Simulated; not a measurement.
C2H4AsN, SMILES N=C1C[AsH]1: vertical energies of changing the electron count, run with the Python package of the program (0.2.0).

`c2h4asn.xyz`
```text
8

N    -1.27240    0.93270   -0.94690
C    -0.45930    0.16530   -0.47430
C     0.79910   -0.08400    0.21230
As    0.25240   -1.74910   -0.06210
H    -1.15890    1.98630   -0.92640
H     0.82090    0.26370    1.28320
H     1.73630    0.18230   -0.39420
H    -0.62590   -1.75420    1.25260
```

The script, `ip_c2h4asn.py`:
```python
'''Vertical ionisation energy of C2H4AsN.'''

import dft as az


def energy(molecule, charge=0, unpaired=0):
    calc = molecule.calculation().basis(gaussian='def2-TZVP').functional('pbe')
    if charge:
        calc = calc.charge(charge)
    if unpaired:
        calc = calc.spin('collinear', total=unpaired)
    return calc.run().report['free_energy_ev']

c2h4asn = az.Crystal.molecule_from_extxyz('c2h4asn.xyz')

# total-energy differences at one geometry
parent = energy(c2h4asn, 0, 0)
cation = energy(c2h4asn, 1, 1)
print(f'E(N)   = {parent:.5f} eV')
print(f'E(N-1) = {cation:.5f} eV  (1 unpaired)')
print(f'vertical ionisation energy {cation - parent:.3f} eV')
```

What does it cost to change the electron count at this fixed geometry?

At this unrelaxed geometry removing an electron costs 7.99 eV.

What the script printed:

```console
$ python ip_c2h4asn.py
E(N)   = -64455.42851 eV
E(N-1) = -64447.43434 eV  (1 unpaired)
vertical ionisation energy 7.994 eV
```

Caveats:
- Total energies depend on the basis set; only differences at equal settings carry meaning.
- The geometry is a force-field or estimated start, not a minimum of this method, and the basis set is short of its limit. All parts are taken at fixed geometry, without zero-point energy. At an unrelaxed start these energies can be a whole eV from those at the minimum, and a small affinity can change sign.
- Run time: 5 s on 1 thread of AMD EPYC 9B45 (Zen 5), with other jobs on the host, peak memory 0.28 GiB.
